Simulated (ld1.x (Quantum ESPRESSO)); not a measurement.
**A TM potential for technetium, from input to tests**

Task: generate the file, and judge it by its errors in other configurations, its logarithmic derivatives, its ghosts and its cutoff.

Program: ld1.x (Quantum ESPRESSO) 7.5. Reference atom: PBEsol, scalar-relativistic, spherical and spin-unpolarised. All values are calculated.

## 1. Settings

The settings as typed:

* element: technetium (Tc, Z = 43)
* type: norm-conserving Troullier–Martins (Kleinman–Bylander form)
* frozen core: [Ar] 3d10
* valence charge: 15
* reference configuration: 4s2 4p6 4d5 5s2 5p0
* partial waves: 4s (bound): rc 1.55 bohr; 4d (bound): rc 2.10 bohr; 4p (bound): rc 1.35 bohr
* occupied shells without a wave: 5s
* local potential: the p channel
* core correction: not asked for

An earlier all-electron run gives the scale for the radii.

All-electron outer shells of the reference configuration (PBEsol, scalar-relativistic, ld1.x):

| shell | level (eV) | outermost node (bohr) | outermost maximum (bohr) |
| --- | --- | --- | --- |
| 3p | -415.70 | 0.16 | 0.36 |
| 3d | -249.88 | – | 0.31 |
| 4s | -73.32 | 0.50 | 0.95 |
| 4p | -45.30 | 0.51 | 1.03 |
| 4d | -6.67 | 0.50 | 1.27 |
| 5s | -5.08 | 1.28 | 2.72 |
| 5p | -1.38 | 1.45 | 3.63 |

## 2. Generation

Tc.in reads:

```
 &input
   title='Tc', zed=43., rel=1, dft='PBESOL', iswitch=3,
   config='[Kr] 4d5 5s2 5p0',
   nld=3, rlderiv=2.30, eminld=-7.0, emaxld=5.0, deld=0.02
 /
 &inputp
   pseudotype=2, tm=.true., lloc=1,
   nlcc=.false.,
   file_pseudopw='Tc.UPF', file_wfcaegen='ae.wfc', file_wfcncgen='nc.wfc', file_beta='beta', file_chi='chi'
 /
3
4S  1  0   2.00   0.00  1.55  1.55  0.0
4D  3  2   5.00   0.00  2.10  2.10  0.0
4P  2  1   6.00   0.00  1.35  1.35  0.0
 &test
   configts(1)='4s2 4p6 4d5 5s2 5p0'
 /
```

Started as:

```sh
$ ld1.x < Tc.in > Tc.out
```

What the program wrote to Tc.out (without the banner and most projector matrices):

```text
     Program LD1 v.7.5
     --------------------------- All-electron run ----------------------------

     Tc
     scalar relativistic calculation

     atomic number is 43.00
     dft =PBESOL   lsd =0 sic =0 latt =0  beta=0.20 tr2=1.0E-14
     Exchange-correlation= PBESOL
                           (   1   4  10   8   0   0   0)
     mesh =1231 r(mesh) = 100.86670 a.u. xmin = -7.00 dx = 0.01250
     1 Ry =  13.60569312 eV, c = 137.03599908

     n l     nl                  e(Ry)          e(Ha)          e(eV)
     1 0     1S 1( 2.00)     -1532.8867      -766.4433    -20855.9854
     2 0     2S 1( 2.00)      -218.7148      -109.3574     -2975.7670
     2 1     2P 1( 6.00)      -195.7862       -97.8931     -2663.8070
     3 0     3S 1( 2.00)       -38.0781       -19.0391      -518.0796
     3 1     3P 1( 6.00)       -30.5531       -15.2766      -415.6966
     4 0     4S 1( 2.00)        -5.3886        -2.6943       -73.3158
     4 1     4P 1( 6.00)        -3.3295        -1.6647       -45.3001
     3 2     3D 1(10.00)       -18.3662        -9.1831      -249.8845
     4 2     4D 1( 5.00)        -0.4903        -0.2451        -6.6704
     5 0     5S 1( 2.00)        -0.3735        -0.1867        -5.0812
     5 1     5P 1( 0.00)        -0.1013        -0.0506        -1.3779

     final scf error:  9.6E-15 reached in  29 iterations

     Etot =   -8566.688916 Ry,   -4283.344458 Ha, -116555.740469 eV

     Ekin =    8845.121608 Ry,    4422.560804 Ha,  120344.010230 eV
     Encl =  -20650.649964 Ry,  -10325.324982 Ha, -280966.406202 eV
     Eh   =    3490.699331 Ry,    1745.349665 Ha,   47493.383882 eV
     Exc  =    -251.859890 Ry,    -125.929945 Ha,   -3426.728378 eV

     normalization and overlap integrals

     s(1S/1S) =  1.000000  <r> =   0.0343  <r2> =    0.0016  r(max) =   0.0224
     s(2S/2S) =  1.000000  <r> =   0.1497  <r2> =    0.0264  r(max) =   0.1257
     s(2P/2P) =  1.000000  <r> =   0.1304  <r2> =    0.0208  r(max) =   0.1004
     s(3S/3S) =  1.000000  <r> =   0.4157  <r2> =    0.1979  r(max) =   0.3730
     s(3P/3P) =  1.000000  <r> =   0.4166  <r2> =    0.2019  r(max) =   0.3638
     s(4S/4S) =  1.000000  <r> =   1.0573  <r2> =    1.2672  r(max) =   0.9525
     s(4P/4P) =  1.000000  <r> =   1.1723  <r2> =    1.5762  r(max) =   1.0266
     s(3D/3D) =  1.000000  <r> =   0.3991  <r2> =    0.1912  r(max) =   0.3131
     s(4D/4D) =  1.000000  <r> =   1.7251  <r2> =    3.6689  r(max) =   1.2697
     s(5S/5S) =  1.000000  <r> =   3.2806  <r2> =   12.3560  r(max) =   2.7218
     s(5P/5P) =  1.000000  <r> =   4.7108  <r2> =   26.2668  r(max) =   3.6284

     ------------------------ End of All-electron run ------------------------

     --------------------- Generating NC pseudopotential ---------------------

      Generating local pot.: lloc=1, matching radius rcloc =   1.3500

      Wfc   4S  rcut= 1.551  Using Troullier-Martins method

      Wfc   4D  rcut= 2.093  Using Troullier-Martins method

     ------------------- End of pseudopotential generation -------------------

     [... the all-electron block is printed once more ...]


     Computing logarithmic derivative in   2.29922
     Message from routine run_pseudo:
     Warning: convergence not achieved
     Computing logarithmic derivative in   2.29922
     Computing the partial wave expansion
     R is outside the sphere for l=    0 j= 0.00
       no projector for channel:   1
     R is outside the sphere for l=    2 j= 0.00

     ---------------------- Testing the pseudopotential ----------------------

     Tc
     scalar relativistic calculation

     atomic number is 43.00   valence charge is 15.00
     dft =PBESOL   lsd =0 sic =0 latt =0  beta=0.20 tr2=1.0E-14
     mesh =1231 r(mesh) = 100.86670 xmin = -7.00 dx = 0.01250

     n l     nl             e AE (Ry)        e PS (Ry)    De AE-PS (Ry)
     1 0     4S   1( 2.00)       -5.38861       -5.38861        0.00000
     2 1     4P   1( 6.00)       -3.32950       -3.32953        0.00004
     3 2     4D   1( 5.00)       -0.49027       -0.49027        0.00000
     2 0     5S   1( 2.00)       -0.37346       -0.39711        0.02365  !
     3 1     5P   1( 0.00)       -0.10128       -0.10279        0.00151

     eps = 9.5E-13  iter =201

     Etot =   -8566.688916 Ry,   -4283.344458 Ha, -116555.740469 eV
     Etotps =  -161.569008 Ry,     -80.784504 Ha,   -2198.258339 eV

     Ekin =      52.113813 Ry,      26.056906 Ha,     709.044546 eV
     Encl =    -330.026133 Ry,    -165.013067 Ha,   -4490.234294 eV
     Ehrt =     132.782091 Ry,      66.391045 Ha,    1806.592381 eV
     Ecxc =     -16.933268 Ry,      -8.466634 Ha,    -230.388851 eV
     Epseu=       0.494490 Ry,       0.247245 Ha,       6.727879 eV

     ---------------------- End of pseudopotential test ----------------------
```

Wall time 4.1 s (1 thread, shared host). (Generation and the later configuration tests together.)

All-electron and pseudo partial waves u(r) = r·R(r), from the program's wave files:

```csv
r (bohr),4d AE,4d PS
0.105,-0.1621,0.0026
0.210,-0.3664,0.0199
0.315,-0.3498,0.0632
0.420,-0.1788,0.1375
0.525,0.0469,0.2403
0.630,0.2663,0.3622
0.735,0.4516,0.4892
0.840,0.5944,0.6066
0.945,0.6951,0.7025
1.050,0.7591,0.7701
1.155,0.7933,0.8083
1.260,0.8045,0.8203
1.365,0.7988,0.8122
1.470,0.7809,0.7903
1.575,0.7548,0.7601
1.680,0.7233,0.7256
1.785,0.6887,0.6894
1.890,0.6525,0.6526
1.995,0.6159,0.6159
2.100,0.5796,0.5796
2.205,0.5442,0.5442
2.310,0.5101,0.5101
2.415,0.4774,0.4774
2.520,0.4464,0.4464
2.625,0.4169,0.4169
2.730,0.3891,0.3891
```

## 3. Configuration tests

Tc.test.in reads:

```
 &input
   title='Tc', zed=43., rel=1, dft='PBESOL', iswitch=2,
   config='[Kr] 4d5 5s2 5p0'
 /
 &test
   file_pseudo='Tc.UPF', nconf=8,
   configts(1)='4s2 4p6 4d5 5s2 5p0',
   configts(2)='4s2 4p6 4d5 5s1 5p0',
   configts(3)='4s2 4p6 4d5 5s0 5p0',
   configts(4)='4s2 4p6 4d4 5s0 5p0',
   configts(5)='4s2 4p6 4d5 5s1 5p1',
   configts(6)='4s2 4p6 4d4 5s2 5p1',
   configts(7)='4s2 4p6 4d6 5s0 5p0',
   configts(8)='4s2 4p6 4d5.5 5s1.5 5p0'
 /
```

Started as:

```sh
$ ld1.x < Tc.test.in > Tc.test.out
```

Tc.test.out, the pseudopotential blocks, each with the warnings that came before it:

```text
     Warning: convergence not achieved
     ---------------------- Testing the pseudopotential ----------------------

     Tc
     scalar relativistic calculation

     atomic number is 43.00   valence charge is 15.00
     dft =PBESOL   lsd =0 sic =0 latt =0  beta=0.20 tr2=1.0E-14
     mesh =1231 r(mesh) = 100.86670 xmin = -7.00 dx = 0.01250

     n l     nl             e AE (Ry)        e PS (Ry)    De AE-PS (Ry)
     1 0     4S   1( 2.00)       -5.38861       -5.38861        0.00000
     2 1     4P   1( 6.00)       -3.32950       -3.32953        0.00004
     3 2     4D   1( 5.00)       -0.49027       -0.49027        0.00000
     2 0     5S   1( 2.00)       -0.37346       -0.39711        0.02365  !
     3 1     5P   1( 0.00)       -0.10128       -0.10279        0.00151

     eps = 2.0E-13  iter =201

     Etot =   -8566.688916 Ry,   -4283.344458 Ha, -116555.740469 eV
     Etotps =  -161.569008 Ry,     -80.784504 Ha,   -2198.258339 eV

     Ekin =      52.113813 Ry,      26.056906 Ha,     709.044546 eV
     Encl =    -330.026133 Ry,    -165.013067 Ha,   -4490.234294 eV
     Ehrt =     132.782091 Ry,      66.391045 Ha,    1806.592380 eV
     Ecxc =     -16.933268 Ry,      -8.466634 Ha,    -230.388851 eV
     Epseu=       0.494490 Ry,       0.247245 Ha,       6.727879 eV

     ---------------------- End of pseudopotential test ----------------------

     Warning: convergence not achieved
     ---------------------- Testing the pseudopotential ----------------------

     Tc
     [...]
     n l     nl             e AE (Ry)        e PS (Ry)    De AE-PS (Ry)
     1 0     4S   1( 2.00)       -5.94560       -5.96388        0.01829  !
     2 1     4P   1( 6.00)       -3.88753       -3.90456        0.01703  !
     3 2     4D   1( 5.00)       -1.03749       -1.05120        0.01371  !
     2 0     5S   1( 1.00)       -0.84008       -0.87824        0.03815  !
     3 1     5P   1( 0.00)       -0.50251       -0.51101        0.00850  !

     eps = 3.8E-13  iter =201

     Etot =   -8566.086543 Ry,   -4283.043271 Ha, -116547.544766 eV
     Etotps =  -160.935865 Ry,     -80.467932 Ha,   -2189.643985 eV
     dEtot_ae =       0.602373 Ry
     dEtot_ps =       0.633143 Ry,   Delta E=      -0.030770 Ry

     [...]
     ---------------------- End of pseudopotential test ----------------------

     ---------------------- Testing the pseudopotential ----------------------

     Tc
     [...]
     n l     nl             e AE (Ry)        e PS (Ry)    De AE-PS (Ry)
     1 0     4S   1( 2.00)       -6.58101       -6.62361        0.04261  !
     2 1     4P   1( 6.00)       -4.52292       -4.56219        0.03927  !
     3 2     4D   1( 5.00)       -1.65310       -1.68412        0.03102  !
     2 0     5S   1( 0.00)       -1.34717       -1.40424        0.05707  !
     3 1     5P   1( 0.00)       -0.95185       -0.97080        0.01895  !

     eps = 4.4E-15  iter =133

     Etot =   -8564.995815 Ry,   -4282.497908 Ha, -116532.704661 eV
     Etotps =  -159.797845 Ry,     -79.898922 Ha,   -2174.160437 eV
     dEtot_ae =       1.693101 Ry
     dEtot_ps =       1.771163 Ry,   Delta E=      -0.078063 Ry

     [...]
     ---------------------- End of pseudopotential test ----------------------

     ---------------------- Testing the pseudopotential ----------------------

     Tc
     [...]
     n l     nl             e AE (Ry)        e PS (Ry)    De AE-PS (Ry)
     1 0     4S   1( 2.00)       -7.61358       -7.65984        0.04626  !
     2 1     4P   1( 6.00)       -5.53615       -5.57925        0.04310  !
     3 2     4D   1( 4.00)       -2.58222       -2.61751        0.03529  !
     2 0     5S   1( 0.00)       -2.02983       -2.10931        0.07948  !
     3 1     5P   1( 0.00)       -1.55725       -1.58315        0.02590  !

     eps = 9.9E-15  iter = 71

     Etot =   -8562.887121 Ry,   -4281.443561 Ha, -116504.014420 eV
     Etotps =  -157.655659 Ry,     -78.827830 Ha,   -2145.014522 eV
     dEtot_ae =       3.801794 Ry
     dEtot_ps =       3.913348 Ry,   Delta E=      -0.111554 Ry

     [...]
     ---------------------- End of pseudopotential test ----------------------

     Warning: convergence not achieved
     ---------------------- Testing the pseudopotential ----------------------

     Tc
     [...]
     n l     nl             e AE (Ry)        e PS (Ry)    De AE-PS (Ry)
     1 0     4S   1( 2.00)       -5.49645       -5.51006        0.01361  !
     2 1     4P   1( 6.00)       -3.43754       -3.44999        0.01245  !
     3 2     4D   1( 5.00)       -0.59081       -0.60001        0.00920  !
     2 0     5S   1( 1.00)       -0.44103       -0.47162        0.03059  !
     3 1     5P   1( 1.00)       -0.15452       -0.15983        0.00531  !

     eps = 4.4E-13  iter =201

     Etot =   -8566.409499 Ry,   -4283.204750 Ha, -116551.938814 eV
     Etotps =  -161.265857 Ry,     -80.632929 Ha,   -2194.133765 eV
     dEtot_ae =       0.279416 Ry
     dEtot_ps =       0.303151 Ry,   Delta E=      -0.023734 Ry

     [...]
     ---------------------- End of pseudopotential test ----------------------

     Warning: convergence not achieved
     ---------------------- Testing the pseudopotential ----------------------

     Tc
     [...]
     n l     nl             e AE (Ry)        e PS (Ry)    De AE-PS (Ry)
     1 0     4S   1( 2.00)       -5.74793       -5.73910       -0.00883  !
     2 1     4P   1( 6.00)       -3.67460       -3.66768       -0.00691  !
     3 2     4D   1( 4.00)       -0.77043       -0.76632       -0.00411
     2 0     5S   1( 2.00)       -0.50434       -0.53538        0.03104  !
     3 1     5P   1( 1.00)       -0.18474       -0.18775        0.00302

     eps = 1.5E-13  iter =201

     Etot =   -8566.202885 Ry,   -4283.101442 Ha, -116549.127682 eV
     Etotps =  -161.087193 Ry,     -80.543596 Ha,   -2191.702909 eV
     dEtot_ae =       0.486031 Ry
     dEtot_ps =       0.481815 Ry,   Delta E=       0.004216 Ry

     [...]
     ---------------------- End of pseudopotential test ----------------------

     ---------------------- Testing the pseudopotential ----------------------

     Tc
     [...]
     n l     nl             e AE (Ry)        e PS (Ry)    De AE-PS (Ry)
     1 0     4S   1( 2.00)       -5.68586       -5.72183        0.03597  !
     2 1     4P   1( 6.00)       -3.64031       -3.67276        0.03246  !
     3 2     4D   1( 6.00)       -0.84457       -0.86876        0.02419  !
     2 0     5S   1( 0.00)       -0.74601       -0.78516        0.03915  !
     3 1     5P   1( 0.00)       -0.43558       -0.44796        0.01239  !

     eps = 7.4E-15  iter =145

     Etot =   -8566.233230 Ry,   -4283.116615 Ha, -116549.540542 eV
     Etotps =  -161.063077 Ry,     -80.531539 Ha,   -2191.374801 eV
     dEtot_ae =       0.455686 Ry
     dEtot_ps =       0.505931 Ry,   Delta E=      -0.050245 Ry

     [...]
     ---------------------- End of pseudopotential test ----------------------

     Warning: convergence not achieved
     ---------------------- Testing the pseudopotential ----------------------

     Tc
     [...]
     n l     nl             e AE (Ry)        e PS (Ry)    De AE-PS (Ry)
     1 0     4S   1( 2.00)       -5.27251       -5.28164        0.00914  !
     2 1     4P   1( 6.00)       -3.21917       -3.22711        0.00794  !
     3 2     4D   1( 5.50)       -0.40675       -0.41216        0.00541  !
     2 0     5S   1( 1.50)       -0.34048       -0.36435        0.02388  !
     3 1     5P   1( 0.00)       -0.08468       -0.08736        0.00268

     eps = 2.3E-13  iter =201

     Etot =   -8566.734537 Ry,   -4283.367269 Ha, -116556.361181 eV
     Etotps =  -161.604082 Ry,     -80.802041 Ha,   -2198.735546 eV
     dEtot_ae =      -0.045622 Ry
     dEtot_ps =      -0.035074 Ry,   Delta E=      -0.010547 Ry

     [...]
     ---------------------- End of pseudopotential test ----------------------
```

The tests as a table, with energies relative to 4s2 4p6 4d5 5s2 5p0. A star marks tests that logged a warning.

| valence configuration | charge | ΔE all-electron (eV) | error AE − PS (meV) |
| --- | --- | --- | --- |
| 4s2 4p6 4d5 5s1 5p0 * | +1 | 8.196 | -419 |
| 4s2 4p6 4d5 5s0 5p0 | +2 | 23.036 | -1062 |
| 4s2 4p6 4d4 5s0 5p0 | +3 | 51.726 | -1518 |
| 4s2 4p6 4d5 5s1 5p1 * | 0 | 3.802 | -323 |
| 4s2 4p6 4d4 5s2 5p1 * | 0 | 6.613 | +57 |
| 4s2 4p6 4d6 5s0 5p0 | +1 | 6.200 | -684 |
| 4s2 4p6 4d5.5 5s1.5 5p0 * | 0 | -0.621 | -143 |

## 4. Scattering by logarithmic derivatives

Taken from the files of the generation run. The phase is arctan(r·u′/u) with u = r·R, unwrapped, with energies in Ry. A pole is an energy at which the radial function vanishes at the test radius. The pseudo phase is shifted by a multiple of π to meet the all-electron one at the reference energy. Levels narrower than the energy grid can be missing from the poles. The last column is the largest difference on the grid between −1 and +1 Ry.

| channel | radius (bohr) | reference (Ry) | poles AE | poles PS | window around the reference with phases within 0.05 rad (Ry) | largest difference near zero (rad) |
| --- | --- | --- | --- | --- | --- | --- |
| s | 2.30 | -5.39 | -5.30, 4.17 | -5.30, 3.31 | below -0.7 | 0.260 |
| p | 2.30 | -3.33 | -3.13 | -3.13 | below 1.0 | 0.035 |
| d | 2.30 | -0.49 | 0.24 | 0.24 | the whole range | 0.000 |

Phases (rad) along the scan:

```csv
E (Ry),s AE,s PS,d AE,d PS
-7.00,1.373,1.373,1.403,1.403
-6.48,1.353,1.353,1.396,1.396
-5.96,1.307,1.307,1.388,1.388
-5.44,-0.896,-0.897,1.378,1.378
-4.92,-1.722,-1.722,1.367,1.367
-4.40,-1.768,-1.768,1.354,1.354
-3.88,-1.797,-1.798,1.337,1.337
-3.36,-1.825,-1.827,1.315,1.315
-2.84,-1.859,-1.861,1.285,1.285
-2.32,-1.902,-1.906,1.240,1.240
-1.80,-1.963,-1.971,1.159,1.159
-1.28,-2.058,-2.076,0.959,0.959
-0.76,-2.227,-2.273,-0.033,-0.033
-0.24,-2.581,-2.720,-1.322,-1.322
0.28,-3.301,-3.561,-1.581,-1.581
0.80,-3.983,-4.153,-1.693,-1.692
1.32,-4.308,-4.410,-1.775,-1.774
1.84,-4.467,-4.540,-1.860,-1.859
2.36,-4.559,-4.619,-1.978,-1.975
2.88,-4.619,-4.675,-2.184,-2.177
3.40,-4.663,-4.720,-2.645,-2.623
3.92,-4.698,-4.760,-3.513,-3.476
4.44,-4.727,-4.800,-4.104,-4.084
4.96,-4.754,-4.845,-4.355,-4.344
```

## 5. Cutoff and ghost test in a Bessel basis

This step uses the generator's waves and projectors in a separate script. Basis: spherical Bessel functions vanishing at 20 bohr, q² up to the cutoff; potential fixed at the reference.

All-electron valence levels (Ry): 4s -5.3886, 5s -0.3735, 4d -0.4903, 4p -3.3295, 5p -0.1013. The lowest levels of each channel (Ry) by cutoff; the last column sums, over occupied levels, occupation times the distance from the level at 400 Ry. A positive value at high cutoff is not a bound level.

```csv
cutoff (Ry),s #1,s #2,d #1,p #1,p #2,f #1,Σ f·Δε (mRy)
8,-5.1968,-0.3704,-0.0238,-2.4672,-0.0529,0.1090,7943.7
18,-5.2710,-0.3909,-0.3438,-3.2628,-0.0978,0.1090,1380.0
35,-5.3790,-0.3967,-0.4858,-3.2968,-0.1012,0.1090,239.2
60,-5.3854,-0.3970,-0.4902,-3.3272,-0.1026,0.1090,20.9
80,-5.3883,-0.3971,-0.4903,-3.3282,-0.1027,0.1090,8.7
100,-5.3884,-0.3971,-0.4903,-3.3290,-0.1027,0.1090,3.7
120,-5.3886,-0.3971,-0.4903,-3.3294,-0.1028,0.1090,0.7
160,-5.3886,-0.3971,-0.4903,-3.3295,-0.1028,0.1090,0.2
400,-5.3886,-0.3971,-0.4903,-3.3295,-0.1028,0.1090,0.0
```

The sum stays within 10 mRy from 80 Ry and within 1 mRy from 120 Ry. The sum leaves out empty levels, which can need more. Ghost test: no level below the all-electron spectrum of its channel (s, d, p, f tested).

## 6. Summary of results

| quantity | value |
| --- | --- |
| cutoffs for 10 and 1 mRy, occupied levels | 80 Ry and 120 Ry |
| bound ghosts | none found |
| largest miss of a reference level | 322 meV (5s) |
| largest test error (AE − PS) | -1518 meV, for 4s2 4p6 4d4 5s0 5p0 |
| largest phase difference near zero energy, channels read | 0.260 rad |

What this shows: Already in the reference configuration the 5s level is off by 322 meV; it has no partial wave or projector of its own. The worst unpolarised test, 4s2 4p6 4d4 5s0 5p0, is off by 1518 meV on 51.7 eV; by total energies transferability rates as poor. That test lies far up in energy; among those under 40 eV, nearer to bonding, the largest error is 1062 meV. By its cutoff, 80 Ry for the looser tolerance, it is hard. The slowest occupied level is 4p: taken alone it needs 100 Ry to come within 1 mRy, against 70 Ry for 4s. It is free of bound ghosts as far as tested. Of the channels read, s scatters worst near zero energy, by up to 0.26 rad.
